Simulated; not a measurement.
# TiI3 (ReO3 type): one cell, many starting occupations (series 2)

Aim: start the open shells of TiI3 (ReO3 type) from different occupation matrices at one fixed cell, and see in which states the SCF ends. Cell and atoms stay fixed. The start comes from a prototype table, not from a measured structure.

Computed with an electronic-structure code (DFT PBE+U (U_eff = 4 eV on Ti d), plane waves, PAW, unless a step's input says otherwise).

3 further runs of the same task are left out: 3 that didn't finish.

## (1) The starting structure

The structure is cubic, space group Pm-3m (No. 221). The conventional cell has a = 5.778 Å, b = 5.778 Å, c = 5.778 Å, α = 90.00°, β = 90.00°, γ = 90.00°. Ti (site symmetry m-3m) has 6 I at 2.89 Å as nearest neighbours. I (site symmetry 4/mmm) is surrounded by 2 Ti at 2.89 Å.

Coordinates:

```cif
data_structure
_symmetry_space_group_name_H-M 'Pm-3m'
_symmetry_Int_Tables_number 221
_cell_length_a 5.7780
_cell_length_b 5.7780
_cell_length_c 5.7780
_cell_angle_alpha 90.000
_cell_angle_beta 90.000
_cell_angle_gamma 90.000
_cell_volume 192.90
loop_
_atom_site_label
_atom_site_type_symbol
_atom_site_symmetry_multiplicity
_atom_site_Wyckoff_symbol
_atom_site_fract_x
_atom_site_fract_y
_atom_site_fract_z
_atom_site_occupancy
Ti1 Ti 1 a 0.00000 0.00000 0.00000 1
I1 I 3 d 0.50000 0.00000 0.00000 1
```

Magnetic order typed: ferromagnetic.

The runs: random orbitals: single harmonics, second filling; random orbitals: single harmonics, first filling; random orbitals: fully mixed, one electron fewer; random orbitals: drawn by pairs, second filling.

An earlier series on this cell reached its lowest free state from «random orbitals: single harmonics, first filling», perhaps among other starts.

## (2) Random orbitals: single harmonics, second filling

input.yaml reads:

```yaml
crystal:
  lattice:
    - [5.77801435, 0.0, 0.0]
    - [0.0, 5.77801435, 0.0]
    - [0.0, 0.0, 5.77801435]
  atoms:
    - { symbol: Ti, position: [0.0, 0.0, 0.0], spin: 1.0 }
    - { symbol: I, position: [0.5, 0.0, 0.0] }
    - { symbol: I, position: [0.0, 0.0, 0.5] }
    - { symbol: I, position: [0.0, 0.5, 0.0] }
basis:
  ecutwfc: 420
  ecutrho_ratio: 4
kpoints:
  mp_grid: { grid: [4, 4, 4] }
hamiltonian:
  xc: pbe
  hubbard:
    sites:
      - { site: 0, l: d, u_eff: 4.0, starting_ns: [{ spin: up, occupation_matrix: s0up }, { spin: down, occupation_matrix: s0down }] }
    occupation_matrices:
      s0up:
        matrix:
          - [0.02, 0.0, 0.0, 0.0, 0.0]
          - [0.0, 0.02, 0.0, 0.0, 0.0]
          - [0.0, 0.0, 0.02, 0.0, 0.0]
          - [0.0, 0.0, 0.0, 0.02, 0.0]
          - [0.0, 0.0, 0.0, 0.0, 0.97]
      s0down:
        matrix:
          - [0.02, 0.0, 0.0, 0.0, 0.0]
          - [0.0, 0.02, 0.0, 0.0, 0.0]
          - [0.0, 0.0, 0.02, 0.0, 0.0]
          - [0.0, 0.0, 0.0, 0.02, 0.0]
          - [0.0, 0.0, 0.0, 0.0, 0.02]
    ns_hold: { iters: 5 }
scf:
  occupations: { method: gaussian, width: 0.05 }
  lower_state_search: "off"
  max_iter: 150
output:
  forces: true
  stress: true
  eigenvalues: true
  populations: true
  hubbard: { sites: [{ site: 0, l: d }] }
magnetization:
  spin_polarized: true
```

The typed matrices put 0.97 on the chosen orbitals and 0.02 on the others, and are held for 5 cycles.

On the command line:

```console
dft run input.yaml --threads 2 --pin off --max-ram 3072MiB --backend cpu --events-out ev --progress --plain --runs-dir out
```

The program printed:

```text
Warning: crystal.symmetry: narrowed to the stabiliser of the occupation matrices — unitary ops 48 → 16; lowered by the specified shell (site 0, l: d); largest admitted image defect 8.9e-16, smallest excluded 9.5e-1 — at a splitting's scale: the group the occupation matrices' own texture admits
Warning: RAYON_NUM_THREADS=2 ignored (pool sized by the plan → 2); use --threads N
Ti: projections on atomic orbitals take those of the free atom [Ne] 3s2 3p6 3d2 4s2, of charge +0.00 (hamiltonian.pseudopotentials.projection_atoms); the dataset's partial waves leave at most 4.1e-7 of an orbital's norm unspanned inside its sphere
I: projections on atomic orbitals take those of the free atom [Kr] 4d10 5s2 5p5, of charge +0.00 (hamiltonian.pseudopotentials.projection_atoms); the dataset's partial waves leave at most 9.4e-6 of an orbital's norm unspanned inside its sphere
Engine: dft, aarch64-unknown-linux-gnu
Pseudopotentials: kind: paw
Pseudopotential: Ti, paw, valence charge 12, recommended cutoff 420 eV (normal), Ti.paw
Pseudopotential: I, paw, valence charge 17, recommended cutoff 420 eV (normal), I.paw
Functional definition: PBE
  parameter kappa = 0.804
  parameter beta = 0.06672455060314922
  exchange = pbe_x(kappa = kappa, mu = beta*pi^2/3)
  correlation = pbe_c(beta = beta)
Crystal: 4 atoms, lattice volume = 192.902 Å³
Basis set: ecut = 420 eV, 3791 PW (Γ), exchange–correlation on 80×80×80 points (8 copies of the dense FFT grid, shifted against one another)
Bands: 39, of which v1, the nominal top of the filled ones, is band 32 counted from 1 (31 counted from 0)
Symmetry: 16 space group operations
k-points: 18 of 64
Non-local potential: Ti, projectors of the file, l = 0: 3, l = 1: 2, l = 2: 3, l = 3: 1
Non-local potential: I, projectors of the file, l = 0: 2, l = 1: 2, l = 2: 2, l = 3: 2
PAW form: soft (Blöchl's): semilocal exchange-correlation on the pseudo side does not see the compensation charge
PAW one-centre angular grid: Ti, 590 points (default); XC on 64 Gauss nodes
PAW one-centre angular grid: I, 590 points (default); XC on 64 Gauss nodes
Initial density: superposition of atomic densities (chi_scale 0.1, normalization cell, long waves kept (reshape's long-wave potential 0.01 eV rms))
Starting moments: Σ|m| = 1 μB on 1 of 4 sites
Initial wavefunctions: pseudopotential atomic-orbital guess
Functional: x = pbe(κ = 0.804, μ = 0.2195149727645171), c = pbe(β = 0.06672455060314922)
iter 1 solved again at ethr=1.26e-3 eV; its pass at ethr=3.10e-3 eV (dr2=7.96e-1 eV) is discarded
SCF iter   1: F=—  HF=-25037.301805 eV  |F-HF|=—  |Δ(HF+E_count)|=         —  Δρ=2.17e-2 (↑2.17e-2 ↓9.36e-3)  dr2=8.05e-1  dr2_m=2.02e-1  M=1.001 μB ∫|m|=1.254 μB  β_m=1.00  ethr=1.26e-3  ⟨swp⟩=1.1  Hψ=8539  notcnv=0
preconditioner: auto → Resta (q_TF=auto, 2.264 Å⁻¹)  ε∞=4.3  [insulator: Δε(μ)=0.175 eV  Ē_g=7.328 eV  σ=0.050 eV  W_gap=0.99  n_scr=32 (ndim 8)  ℏωp=13.4 eV  f_vac=0.269  D(μ)=0.16/eV (n_scr^D=0)  ε∞_Penn≈4.3]
spin=Collinear: Resta preconditioning applied to the charge; magnetization (m = ρ↑ − ρ↓) channel mixes plain (no charge-response kernel on spin).
SCF iter   2: F=—  HF=-25037.369308 eV  |F-HF|=—  |Δ(HF+E_count)|=   6.75e-2  Δρ=1.05e-2 (↑1.05e-2 ↓7.09e-3)  dr2=2.82e-1  dr2_m=1.04e-2  M=1.000 μB ∫|m|=1.221 μB  β_m=1.00  ethr=1.26e-3  ⟨swp⟩=2.9  Hψ=2318  notcnv=0
SCF iter   3: F=—  HF=-25037.363636 eV  |F-HF|=—  |Δ(HF+E_count)|=   5.67e-3  Δρ=5.72e-3 (↑5.72e-3 ↓4.50e-3)  dr2=1.00e-1  dr2_m=1.53e-3  M=1.000 μB ∫|m|=1.218 μB  β_m=1.00  ethr=4.48e-4  ⟨swp⟩=2.7  Hψ=2108  notcnv=0  defer=11
SCF iter   4: F=—  HF=-25037.377189 eV  |F-HF|=—  |Δ(HF+E_count)|=   1.36e-2  Δρ=1.19e-3 (↑1.19e-3 ↓1.10e-3)  dr2=7.78e-3  dr2_m=5.30e-5  M=1.000 μB ∫|m|=1.218 μB  β_m=1.00  ethr=1.59e-4  ⟨swp⟩=3.4  Hψ=2873  notcnv=0  defer=21
SCF iter   5: F=—  HF=-25037.390551 eV  |F-HF|=—  |Δ(HF+E_count)|=   1.34e-2  Δρ=4.22e-4 (↑4.22e-4 ↓3.56e-4)  dr2=1.37e-3  dr2_m=1.59e-5  M=1.000 μB ∫|m|=1.212 μB  β_m=0.30  ethr=1.23e-5  ⟨swp⟩=2.0  Hψ=2868  notcnv=0  defer=41
SCF iter   6: F=—  HF=-25037.397144 eV  |F-HF|=—  |Δ(HF+E_count)|=   6.59e-3  Δρ=2.27e-4 (↑2.20e-4 ↓2.27e-4)  dr2=2.98e-4  dr2_m=1.01e-5  M=1.000 μB ∫|m|=1.210 μB  β_m=0.30  ethr=2.18e-6  ⟨swp⟩=2.2  Hψ=2312  notcnv=0  defer=42
Mixer restart at iter 6: flushing history
SCF iter   7: F=—  HF=-25037.577919 eV  |F-HF|=—  |Δ(HF+E_count)|=         —  Δρ=1.82e-3 (↑1.82e-3 ↓1.09e-3)  dr2=3.48e-2  dr2_m=2.49e-4  M=1.002 μB ∫|m|=1.243 μB  β_m=1.00  ethr=4.73e-7  ⟨swp⟩=2.9  Hψ=2582  notcnv=0  defer=42
SCF iter   8: F=—  HF=-25037.676044 eV  |F-HF|=—  |Δ(HF+E_count)|=   9.81e-2  Δρ=1.56e-3 (↑1.56e-3 ↓9.78e-4)  dr2=2.86e-2  dr2_m=1.64e-4  M=1.010 μB ∫|m|=1.265 μB  β_m=1.00  ethr=4.73e-7  ⟨swp⟩=3.0  Hψ=3051  notcnv=0  defer=40
[... 15 lines left out ...]
spin-set hold released at iteration 22 (site moments' squared step at or under half its running peak, from the soft ceiling on): the magnetisation degrees of freedom join the quasi-Newton model from the next iteration; the mixer history was flushed
[... 1 line left out ...]
SCF iter  24: F=—  HF=-25037.758396 eV  |F-HF|=—  |Δ(HF+E_count)|=   5.63e-2  Δρ=7.03e-3 (↑7.03e-3 ↓4.77e-3)  dr2=2.08e-2  dr2_m=5.46e-2  M=1.168 μB ∫|m|=2.087 μB  β_m=0.31  ethr=4.73e-7  ⟨swp⟩=3.1  Hψ=3599  notcnv=0  defer=83
SCF iter  25: F=—  HF=-25037.825158 eV  |F-HF|=—  |Δ(HF+E_count)|=   6.68e-2  Δρ=3.87e-3 (↑3.87e-3 ↓2.94e-3)  dr2=4.46e-3  dr2_m=1.90e-2  M=1.192 μB ∫|m|=1.993 μB  β_m=0.73  ethr=4.73e-7  ⟨swp⟩=3.4  Hψ=3930  notcnv=0  defer=83
SCF iter  26: F=—  HF=-25037.864005 eV  |F-HF|=—  |Δ(HF+E_count)|=   3.88e-2  Δρ=6.73e-4 (↑6.73e-4 ↓3.74e-4)  dr2=3.93e-3  dr2_m=9.43e-5  M=1.192 μB ∫|m|=1.851 μB  β_m=0.87  ethr=4.73e-7  ⟨swp⟩=4.0  Hψ=4178  notcnv=0  defer=84
SCF iter  27: F=—  HF=-25037.863517 eV  |F-HF|=—  |Δ(HF+E_count)|=   4.88e-4  Δρ=2.41e-4 (↑2.41e-4 ↓1.20e-4)  dr2=3.85e-4  dr2_m=2.03e-5  M=1.184 μB ∫|m|=1.843 μB  β_m=0.93  ethr=4.73e-7  ⟨swp⟩=2.6  Hψ=2138  notcnv=0  defer=88
SCF iter  28: F=—  HF=-25037.863610 eV  |F-HF|=—  |Δ(HF+E_count)|=   9.30e-5  Δρ=1.65e-4 (↑1.65e-4 ↓4.66e-5)  dr2=8.96e-5  dr2_m=1.20e-5  M=1.173 μB ∫|m|=1.837 μB  β_m=0.97  ethr=4.73e-7  ⟨swp⟩=2.0  Hψ=1788  notcnv=0  defer=88
SCF iter  29: F=—  HF=-25037.863660 eV  |F-HF|=—  |Δ(HF+E_count)|=   5.04e-5  Δρ=1.17e-4 (↑1.17e-4 ↓3.29e-5)  dr2=7.20e-5  dr2_m=4.43e-6  M=1.169 μB ∫|m|=1.836 μB  β_m=0.86  ethr=1.42e-7  ⟨swp⟩=2.1  Hψ=2474  notcnv=0  defer=88
SCF iter  30: F=—  HF=-25037.863643 eV  |F-HF|=—  |Δ(HF+E_count)|=   1.75e-5  Δρ=3.12e-5 (↑3.12e-5 ↓4.82e-6)  dr2=3.92e-6  dr2_m=4.15e-7  M=1.169 μB ∫|m|=1.836 μB  β_m=0.93  ethr=1.14e-7  ⟨swp⟩=2.8  Hψ=2504  notcnv=0  defer=88
iter 31 did not close the SCF: its close was put off for a magnetic moment that had not settled (scf_convergence_deferred on its scf_iter line)
SCF iter  31: F=-25037.863644 eV  HF=-25037.863644 eV  |F-HF|=2.66e-8  |Δ(HF+E_count)|=   1.28e-6  Δρ=3.42e-6 (↑3.42e-6 ↓1.72e-6)  dr2=6.01e-8  dr2_m=4.54e-9  M=1.170 μB ∫|m|=1.836 μB  β_m=0.96  ethr=1.59e-10  ⟨swp⟩=11.9  Hψ=7230  notcnv=0
SCF iter  32: F=-25037.863644 eV  HF=-25037.863644 eV  |F-HF|=1.76e-9  |Δ(HF+E_count)|=   4.21e-8  Δρ=8.17e-7 (↑8.17e-7 ↓5.67e-7)  dr2=7.15e-9  dr2_m=2.35e-10  M=1.170 μB ∫|m|=1.836 μB  ethr=9.54e-11  ⟨swp⟩=2.2  Hψ=4471  notcnv=0
SCF 1 converged in 32 iterations: F = -25037.863644 eV  dr2 = 7.15e-9
SCF converged after 32 iterations
Magnetization: 1.1700 μB (32.0850 up, 30.9150 down)
Absolute magnetization: 1.8349 μB (∫|ρ↑−ρ↓|, with the PAW one-centre terms)
Spin contamination: 0.2025 ħ² per cell (⟨S²⟩ above its minimum at these occupations)
Per-site moments (μB) at R_I (Å): [(1.3276176420829522, 1.1917154596875), (-0.05551597042027788, 1.1917154596875), (-0.12843698823968364, 1.1917154596875), (-0.0555159704202777, 1.1917154596875)]
Free energy (F): -25037.863644 eV
Harris-Foulkes:  -25037.863644 eV  (|F-HF|=1.76e-9)
Internal energy: -25037.861691 eV  (E = F + TS)
E sigma→0 (E₀):  -25037.862667 eV
Entropy (-TS):   -0.001954 eV (-0.488 meV/atom)
Fermi energy:    2.812321 eV
--- Per-component energies (eV) ---
  E_band       = -1566.294440
  E_kinetic    = 832.532214
  E_local      = -9100.605505  (includes V_loc(G=0)·N_el)
  E_nonlocal   = -260.844093
  E_hartree    = 4444.671627
  E_xc         = -478.300128
  E_vxc        = -503.086561  (∫ρ·V_xc dr)
  E_hubbard    = 1.927454  (on-site DFT+U / exact-exchange correction)
  E_vhub       = -1.035632  (the Hubbard potential's part of the band-sum identity)
  E_paw        = -15497.912603  (= ΣΔE_a)
  E_vpaw       = -1422.599675  (= ΣTr[D̂ρ^β])
  E_aug_tail   = 0.000090  (compensation charges beyond the density's cutoff)
  E_ewald      = -4979.330747
  E_smearing   = -0.001954  (= −TS)
  E_closure    = -0.000000  (closes the sum)
  Σ components = -25037.863644   (vs F -25037.863644, Δ=0.00e0)
--- Specified on-site occupations, and those of the state reported ---
  electrons in the specified blocks: 1.1500 specified, 2.4453 found
  site 0 (l=d) ↑: largest change of an orbital's occupation 0.6015; electrons 1.0500 specified, 1.9679 found; spectral distance 0.6297
  site 0 (l=d) ↓: largest change of an orbital's occupation 0.1390; electrons 0.1000 specified, 0.4773 found; spectral distance 0.1994
--- Forces (eV/Å), atoms counted from 1 ---
  atom   1  Ti     0.00000000     0.00000000     0.00000000
  atom   2  I      0.00000000    -0.00000000     0.00000000
  atom   3  I     -0.00000000     0.00000000     0.00000000
  atom   4  I      0.00000000    -0.00000000     0.00000000
  max |Σ_I F_I| component: 3.35e-29 eV/Å
--- Stress (GPa, compression-positive) ---
        0.137322       0.000000       0.000000
        0.000000       0.137322       0.000000
        0.000000       0.000000       0.064327
  P = ⅓ Tr σ = 0.1130 GPa (1.130 kbar)
--- Band table (eV; the first three rows and the last of 36) ---
  k-point 0 ↑: bands = ["-55.6801", "-41.4181", "-41.3608", "-41.3608", "-41.2215", "-41.2214", "-41.1639", "-41.1631", "-41.1205", "-41.1205", "-41.1092", "-41.1071", "-41.0010", "-41.0010", "-41.0008", "-41.0003", "-32.0795", "-31.8186", "-31.8186", "-9.3178", "-8.6416", "-8.4328", "-0.3663", "-0.2479", "-0.2479", "0.1842", "2.0271", "2.0271", "2.0369", "2.1034", "2.3238", "2.3601", "2.3601", "4.2767", "4.2767", "4.5669", "5.1577", "7.6369", "9.5423"]
  k-point 1 ↑: bands = ["-55.6801", "-41.4183", "-41.3609", "-41.3609", "-41.2215", "-41.2214", "-41.1639", "-41.1631", "-41.1205", "-41.1205", "-41.1092", "-41.1071", "-41.0010", "-41.0010", "-41.0008", "-41.0003", "-32.0790", "-31.8186", "-31.8186", "-9.2086", "-8.7139", "-8.4306", "-0.7643", "-0.1339", "-0.1339", "0.1862", "1.5354", "1.7183", "1.7183", "2.0164", "2.3052", "2.3052", "2.8062", "4.5698", "4.5910", "4.5910", "6.1870", "8.2150", "9.6826"]
  k-point 2 ↑: bands = ["-55.6801", "-41.4186", "-41.3609", "-41.3609", "-41.2215", "-41.2214", "-41.1639", "-41.1631", "-41.1205", "-41.1205", "-41.1092", "-41.1071", "-41.0010", "-41.0010", "-41.0008", "-41.0003", "-32.0784", "-31.8186", "-31.8186", "-9.0276", "-8.8567", "-8.4284", "-1.1045", "0.0152", "0.0152", "0.1882", "1.3149", "1.3852", "1.3852", "1.9339", "2.2963", "2.2963", "2.9687", "4.5725", "4.8454", "4.8454", "8.1531", "9.0124", "9.0203"]
  k-point 17 ↓: bands = ["-54.4164", "-41.4495", "-41.3888", "-41.3888", "-41.2356", "-41.2354", "-41.1786", "-41.1786", "-41.1375", "-41.1373", "-41.1157", "-41.1157", "-41.0076", "-41.0074", "-41.0064", "-41.0064", "-31.1029", "-30.4176", "-30.4176", "-8.9619", "-8.7015", "-8.7015", "-1.9738", "0.4136", "0.4136", "0.5580", "0.6210", "0.6581", "2.7836", "2.7836", "2.9583", "5.7239", "5.7239", "6.7972", "7.1944", "7.2743", "7.9932", "8.0014", "8.1276"]
Occupation matrices written to <dir>
--- Löwdin populations: 4 sites ---
  site symbol       q [e]    m [muB]
     0     Ti     10.9864     1.5153
     1      I     17.3057    -0.0807
     2      I     17.2473    -0.2027
     3      I     17.3057    -0.0807
  spilling = 0.002457 (of n_electrons = 63.000000)
--- Occupation matrices: 1 shell (run DFT+U table (all-electron-ortho-atomic); ε = 1.30e-3) ---
  Ti0 d_3D: site group Oh (m-3m)
  Ti0 d_3D up     Tr n = 1.9679  λ = 0.085 0.085 0.180 0.622 0.996  [2× xz 0.50 (T2g 1.00) T2g(1.00) | x2-y2 1.00 (Eg 1.00) Eg(1.00) | z2 1.00 (Eg 1.00) Eg(1.00) | xy 1.00 (T2g 1.00) T2g(1.00)]
  Ti0 d_3D dn     Tr n = 0.4773  λ = 0.048 0.062 0.062 0.147 0.159  [xy 1.00 (T2g 1.00) T2g(1.00) | 2× xz 0.50 (T2g 1.00) T2g(1.00) | z2 1.00 (Eg 1.00) Eg(1.00) | x2-y2 1.00 (Eg 1.00) Eg(1.00)]
  specified occupation → Ti0 d_3D up: matrix, ‖Δ‖_F = 0.6297, Tr Δ = -0.9179, displaced = 0.4590, d_λ = 0.6297; orbital distance = 0.0000
  specified occupation → Ti0 d_3D dn: matrix, ‖Δ‖_F = 0.1994, Tr Δ = -0.3773, displaced = 0.1887, d_λ = 0.1994; orbital distance = 0.0000
  Tr n, λ and their labels are of the run-group-symmetrised matrices; stabiliser: 16 of 96 elements of G0×{1,Θ} (closed), max defect 1.1e-15 at τ = 2.8e-4
```

Run time: 32 s. Hardware: 2 threads of Arm Neoverse V2, shared host; peak memory 0.62 GiB.

End state: no gap, pressure 0.1 GPa, moments in spheres Ti 1.33; I -0.06, -0.13 μB, largest force component 0.00 eV/Å, 16 symmetry operations imposed.

The shells' filling, with natural orbitals sorted by occupation:

```csv
shell,channel,electrons,over 0.8,0.2 to 0.8,under 0.2
Ti 3d (atom 1),up,1.97,1,1,3
Ti 3d (atom 1),down,0.48,0,0,5
```

(Part 1 of 4 ends here.)
